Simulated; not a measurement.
# 1T monolayer PdS2, cell of 3 atoms

What do PBEsol, HSE06 and r²SCAN give for the perfect crystal in this cell, and at what cost?

All numbers are computed with an electronic-structure code (PAW, plane waves).

### 1 The starting cell

3 atoms (1 Pd, 2 S); a = 3.505 Å, b = 3.505 Å, c = 18.000 Å, α = 90.00°, β = 90.00°, γ = 120.00°.

The runs, in order: (2) PBEsol single point at a 9×9×1 mesh, on 7 threads of Arm Neoverse-V2; (3) HSE06 single point at a 9×9×1 mesh, on 7 threads of Arm Neoverse-V2; (4) r²SCAN single point at a 9×9×1 mesh, on 7 threads of Arm Neoverse-V2.

### 2 PBEsol on the given atoms

Input file in.yaml:

```yaml
crystal:
  lattice:
    - [3.505269, 0.000000, 0.000000]
    - [-1.752634, 3.035652, 0.000000]
    - [0.000000, 0.000000, 18.000000]
  atoms:
    - { symbol: Pd, position: [0.000000, 0.000000, 0.500000] }
    - { symbol: S, position: [0.333333, 0.666667, 0.568223] }
    - { symbol: S, position: [0.666667, 0.333333, 0.431777] }
kpoints:
  mp_grid: { grid: [9, 9, 1] }
  band_path: { path: [VBM, CBM], npoints: 2 }
hamiltonian:
  xc: pbesol
scf:
  occupations: { method: fermi_dirac, width: 0.01 }
output:
  forces: true
  eigenvalues: true
  stress: true
  populations: true
```

On the command line:

```sh
$ dft run in.yaml --threads 7 --pin off --max-ram 13300MiB --runs-dir r --events-out ev --progress --plain
```

The log of this run was not kept. Its report gave:

| item | value |
| --- | --- |
| plane waves | 3727 |
| k points | 12 |
| bands | 19 |
| electrons | 30 |
| SCF iterations | 7 |
| free energy (eV) | -8677.1139 |
| E at zero smearing (eV) | -8677.1139 |
| Fermi energy (eV) | -1.298 |
| largest force (eV/Å) | 0.005 on atom 2 |
| pressure (GPa) | 0.01 |

Wall time 1.6 s (7 threads of Arm Neoverse-V2, shared host); peak memory 0.66 GiB.

Spacing of the frontier levels at a 9×9×1 mesh: 1.26 eV (-1.924 to -0.664 eV).

Between the zone's band edges, which the band path joins, the gap is 1.251 eV.

### 3 HSE06 single point

Changes to in.yaml since step 2:

```diff
@@ -13,3 +13,3 @@
 hamiltonian:
-  xc: pbesol
+  xc: hse06
 scf:
@@ -19,3 +19,2 @@
   eigenvalues: true
-  stress: true
   populations: true
```

On the command line:

```sh
$ dft run in.yaml --threads 7 --pin off --max-ram 13300MiB --runs-dir r --events-out ev --progress --plain
```

Only the run's report was kept, not its log:

```
                   item            value
            plane waves             3727
               k points               12
                  bands               19
              electrons               30
         SCF iterations               19
   outer exchange loops                2
       free energy (eV)       -8780.8649
E at zero smearing (eV)       -8780.8649
      Fermi energy (eV)           -1.468
   largest force (eV/Å)  0.075 on atom 2
```

It took 4.4 min on 7 threads of Arm Neoverse-V2, shared host; peak memory 3.8 GiB.

At a 9×9×1 mesh the filled levels end at -2.397 eV and the empty ones begin at -0.528 eV, a spacing of 1.87 eV.

Between the zone's band edges, which the band path joins, the gap is 1.860 eV.

### 4 r²SCAN single point

Changes to in.yaml since step 3:

```diff
@@ -13,3 +13,3 @@
 hamiltonian:
-  xc: hse06
+  xc: r2scan
 scf:
```

On the command line:

```sh
$ dft run in.yaml --threads 7 --pin off --max-ram 13300MiB --runs-dir r --events-out ev --progress --plain
```

From the report of the run (the log itself wasn't saved):

```csv
item,value
plane waves,4853
k points,12
bands,19
electrons,30
SCF iterations,8
free energy (eV),-8798.0193
E at zero smearing (eV),-8798.0193
Fermi energy (eV),-1.451
largest force (eV/Å),0.378 on atom 2
```

Wall time 2.8 s (7 threads of Arm Neoverse-V2, shared host); peak memory 1 GiB.

Spacing of the frontier levels at a 9×9×1 mesh: 1.46 eV (-2.177 to -0.717 eV).

Between the zone's band edges, which the band path joins, the gap is 1.448 eV.

### 5 Summary of results

```
 level                     time  top filled to lowest empty (eV)  gap over the zone (eV)  energy (eV/atom)  pressure (GPa)
PBEsol    1.6 s (7 CPU threads)                             1.26                    1.25        -2892.3713            0.01
 HSE06  4.4 min (7 CPU threads)                             1.87                    1.86        -2926.9550               -
r²SCAN    2.8 s (7 CPU threads)                             1.46                    1.45        -2932.6731               -
```

**In words.** At the same k points, PBEsol gives a spacing 0.61 eV smaller and r²SCAN gives a spacing 0.41 eV smaller than the 1.87 eV of HSE06.
